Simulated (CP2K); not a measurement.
**revPBE-D3(BJ)/TZV2P-MOLOPT-PBE-GTH (core potential) run of AuF (SMILES [F][Au])**

What is the energy change on altering one bond length of AuF at revPBE-D3(BJ)/TZV2P-MOLOPT-PBE-GTH (core potential)? 

The results are computed with CP2K 2026.2.

4 further runs of the same task are left out: 2 that didn't finish, 2 set aside as unsound or not needed.

### 1 Starting point

AuF has 2 atoms, charge 0, and is taken as a singlet. As SMILES, `[F][Au]`. The shape is that of a PBE0-D4/def2-TZVP optimisation.

Bond lengths: F1–Au2 1.939 Å.

### 2 The energy at revPBE-D3(BJ)/TZV2P-MOLOPT-PBE-GTH (core potential)

The input, molecule.inp:

```
&FORCE_EVAL
   METHOD Quickstep
   &DFT
      BASIS_SET_FILE_NAME BASIS_MOLOPT_UZH
      POTENTIAL_FILE_NAME POTENTIAL_UZH
      CHARGE 0
      MULTIPLICITY 1
      ! Quickstep
      &QS
         METHOD GPW
         EPS_DEFAULT 1.0E-10
      &END
      ! plane-wave cutoff in Ry
      &MGRID
         CUTOFF 400
         REL_CUTOFF 50
         NGRIDS 4
      &END
      &POISSON
         PERIODIC NONE
         POISSON_SOLVER MULTIPOLE
      &END
      ! self-consistent field
      &SCF
         SCF_GUESS ATOMIC
         EPS_SCF 1.0E-06
         MAX_SCF 30
         &OT ON
            MINIMIZER DIIS
            PRECONDITIONER FULL_ALL
         &END
         &OUTER_SCF
            EPS_SCF 1.0E-06
            MAX_SCF 10
         &END
      &END
      ! exchange and correlation
      &XC
         &XC_FUNCTIONAL
            &PBE
               PARAMETRIZATION REVPBE
            &END
         &END
         &VDW_POTENTIAL
            POTENTIAL_TYPE PAIR_POTENTIAL
            &PAIR_POTENTIAL
               TYPE DFTD3(BJ)
               PARAMETER_FILE_NAME dftd3.dat
               REFERENCE_FUNCTIONAL revPBE
               R_CUTOFF 15
            &END
         &END
      &END
      ! extra output
      &PRINT
         &MOMENTS
            PERIODIC F
            REFERENCE COM
            MAX_MOMENT 1
         &END
         &MO_CUBES
            NLUMO 3
            NHOMO -1
            WRITE_CUBE F
         &END
         &HIRSHFELD OFF
         &END
      &END
   &END
   ! structure
   &SUBSYS
      &CELL
         ABC [angstrom] 8.7 7.6 7.8
         PERIODIC NONE
      &END
      &COORD
         F      0.839700    -0.327100     0.415300
         Au    -0.810300     0.267000    -0.411300
      &END
      &TOPOLOGY
         &CENTER_COORDINATES
         &END
      &END
      &KIND F
         BASIS_SET TZV2P-MOLOPT-PBE-GTH-q7
         POTENTIAL GTH-PBE-q7
      &END
      &KIND Au
         BASIS_SET TZV2P-MOLOPT-PBE-GTH-q19
         POTENTIAL GTH-PBE-q19
      &END
   &END
&END

&GLOBAL
   PROJECT molecule
   RUN_TYPE ENERGY
   PRINT_LEVEL MEDIUM
&END
```

Launch:

```sh
$ OMP_NUM_THREADS=1 cp2k.psmp -i molecule.inp -o molecule.out
```

Output:

```text
CP2K| version string:                                       CP2K version 2026.2
[...]
 GLOBAL| Method name                                                        CP2K
[...]
 GLOBAL| Run type                                                         ENERGY
[...]
 DFT| Spin restricted Kohn-Sham (RKS) calculation                            RKS
 DFT| Multiplicity                                                             1
[...]
 DFT| Charge                                                                   0
[...]
 FUNCTIONAL| PBE:
[...]
 QS| Method:                                                                 GPW
[...]
 QS| Density cutoff [a.u.]:                                                200.0
[...]
 QS| Relative density cutoff [a.u.]:                                        25.0
[...]
                             - Atoms:                                          2
[...]
                             - Spherical basis functions:                     71
[...]
 Number of electrons:                                                         26
[...]
     1 OT DIIS     0.15E+00    0.6     0.14613323      -159.0597551847 -1.59E+02
[...]
    21 OT DIIS     0.15E+00    0.6     0.00000076      -160.7310018915 -4.75E-10
  *** SCF run converged in    21 steps ***
[...]
  Overlap energy of the core charge distribution:               0.00000000017562
  Self energy of the core charge distribution:               -274.44476808399122
  Core Hamiltonian energy:                                     65.35428080491417
  Hartree energy:                                              65.85475169322305
  Exchange-correlation energy:                                -17.49400771689285
  Dispersion energy:                                           -0.00125858893471
  Total energy:                                              -160.73100189150591
[...]
                     Mulliken Population Analysis
 #  Atom  Element  Kind  Atomic population                           Net charge
       1     F        1          7.425752                             -0.425752
       2     Au       2         18.574248                              0.425752
 # Total charge                             26.000000                 -0.000000
[...]
  Dipole moment [Debye]
    X= -0.3120578E+01 Y=  0.1134960E+01 Z= -0.1574405E+01  Total=      3.6749008
[...]
 HOMO - LUMO gap [eV] :    2.051062
 ENERGY| Total FORCE_EVAL ( QS ) energy [hartree]           -160.731001891505912
[...]
```

Run time: 15 s. Hardware: 1 thread of Arm Neoverse V1, shared host; peak memory 0.49 GiB.

### 3 The distorted shape

The input, gas.inp:

```
&GLOBAL
 PROJECT gas
 RUN_TYPE ENERGY
 PRINT_LEVEL MEDIUM
&END GLOBAL

&FORCE_EVAL
 METHOD Quickstep
 &DFT
  BASIS_SET_FILE_NAME BASIS_MOLOPT_UZH
  POTENTIAL_FILE_NAME POTENTIAL_UZH
  &QS
   METHOD GPW
   EPS_DEFAULT 1.0E-10
  &END QS
  &MGRID
   CUTOFF 400
   REL_CUTOFF 50
   NGRIDS 4
  &END MGRID
  &POISSON
   PERIODIC NONE
   POISSON_SOLVER MULTIPOLE
  &END POISSON
  &SCF
   SCF_GUESS ATOMIC
   EPS_SCF 1.0E-06
   MAX_SCF 30
   &OT
    MINIMIZER DIIS
    PRECONDITIONER FULL_ALL
   &END OT
   &OUTER_SCF
    EPS_SCF 1.0E-06
    MAX_SCF 8
   &END OUTER_SCF
  &END SCF
  &XC
   &XC_FUNCTIONAL
    &PBE
     PARAMETRIZATION REVPBE
    &END PBE
   &END XC_FUNCTIONAL
   &VDW_POTENTIAL
    POTENTIAL_TYPE PAIR_POTENTIAL
    &PAIR_POTENTIAL
     TYPE DFTD3(BJ)
     PARAMETER_FILE_NAME dftd3.dat
     REFERENCE_FUNCTIONAL revPBE
     R_CUTOFF 15
    &END PAIR_POTENTIAL
   &END VDW_POTENTIAL
  &END XC
  &PRINT
   &MOMENTS
    PERIODIC F
    REFERENCE COM
    MAX_MOMENT 1
   &END MOMENTS
   &MO_CUBES
    NLUMO 5
    NHOMO -1
    WRITE_CUBE F
   &END MO_CUBES
   &HIRSHFELD OFF
   &END HIRSHFELD
  &END PRINT
 &END DFT
 &SUBSYS
  &CELL
   ABC 9.5 7.9 8.2
   PERIODIC NONE
  &END CELL
  &COORD
   UNIT bohr
   F      3.1458044    -1.1794650     1.5658157
   Au    -1.5312451     0.5045569    -0.7772444
  &END COORD
  &TOPOLOGY
   &CENTER_COORDINATES
   &END CENTER_COORDINATES
  &END TOPOLOGY
  &KIND F
   BASIS_SET TZV2P-MOLOPT-PBE-GTH-q7
   POTENTIAL GTH-PBE-q7
  &END KIND
  &KIND Au
   BASIS_SET TZV2P-MOLOPT-PBE-GTH-q19
   POTENTIAL GTH-PBE-q19
  &END KIND
 &END SUBSYS
&END FORCE_EVAL
```

Launch:

```sh
$ OMP_NUM_THREADS=1 cp2k.psmp -i gas.inp -o gas.out
```

Output:

```text
CP2K| version string:                                       CP2K version 2026.2
[...]
 GLOBAL| Method name                                                        CP2K
[...]
 GLOBAL| Run type                                                         ENERGY
[...]
 DFT| Spin restricted Kohn-Sham (RKS) calculation                            RKS
 DFT| Multiplicity                                                             1
[...]
 DFT| Charge                                                                   0
[...]
 FUNCTIONAL| PBE:
[...]
 QS| Method:                                                                 GPW
[...]
 QS| Density cutoff [a.u.]:                                                200.0
[...]
 QS| Relative density cutoff [a.u.]:                                        25.0
[...]
                             - Atoms:                                          2
[...]
                             - Spherical basis functions:                     71
[...]
 Number of electrons:                                                         26
[...]
     1 OT DIIS     0.15E+00    0.7     0.21055835      -158.7268031584 -1.59E+02
[...]
     4 OT DIIS     0.15E+00    0.7     0.00000091      -160.6638909790 -5.38E-10
  *** SCF run converged in     4 steps ***
[...]
  Overlap energy of the core charge distribution:               0.00000000000000
  Self energy of the core charge distribution:               -274.44476808399122
  Core Hamiltonian energy:                                     65.31525485236170
  Hartree energy:                                              65.91465787924297
  Exchange-correlation energy:                                -17.44773452085298
  Dispersion energy:                                           -0.00130110571534
  Total energy:                                              -160.66389097895487
[...]
                     Mulliken Population Analysis
 #  Atom  Element  Kind  Atomic population                           Net charge
       1     F        1          7.421758                             -0.421758
       2     Au       2         18.578242                              0.421758
 # Total charge                             26.000000                  0.000000
[...]
  Dipole moment [Debye]
    X= -0.5035660E+01 Y=  0.1828191E+01 Z= -0.2539165E+01  Total=      5.9285340
[...]
 WARNING : did not converge in ot_eigensolver
 number of iterations          299  exceeded maximum
 current gradient / target gradient   1.7484854215974116E-004  /    1.0000000000000001E-005
[...]
 HOMO - LUMO gap [eV] :    0.291396
 ENERGY| Total FORCE_EVAL ( QS ) energy [hartree]           -160.663890978954868
[...]
```

Run time: 27 s. Hardware: 1 thread of Arm Neoverse V1, shared host; peak memory 0.55 GiB.

### 4 Summary of results

Level: revPBE-D3(BJ)/TZV2P-MOLOPT-PBE-GTH (core potential).

| quantity | value |
| --- | --- |
| first shape: total energy | -160.73100 Eh |
| first shape: dipole moment | 3.67 D |
| first shape: HOMO energy | -6.96 eV |
| first shape: LUMO energy | -4.91 eV |
| first shape: HOMO–LUMO gap | 2.05 eV |
| first shape: dispersion energy | -3.30 kJ/mol |
| distorted shape: total energy | -160.66389 Eh |
| distorted shape: dipole moment | 5.93 D |
| distorted shape: HOMO energy | -6.63 eV |
| distorted shape: LUMO energy | -6.34 eV |
| distorted shape: HOMO–LUMO gap | 0.29 eV |
| distorted shape: dispersion energy | -3.42 kJ/mol |
| energy change with the F1–Au2 bond stretched from 1.939 to 2.908 Å | 1.826 eV |

What this shows: One bond (distorted shape) is far stretched, which a spin-restricted single reference describes badly; a broken-symmetry solution may lie lower. With the F1–Au2 bond stretched from 1.939 to 2.908 Å the energy rises by 1.83 eV (176 kJ/mol). The first shape isn't relaxed at this level, so the change isn't measured from a minimum. A restricted reference can't describe the breaking bond well at this length.
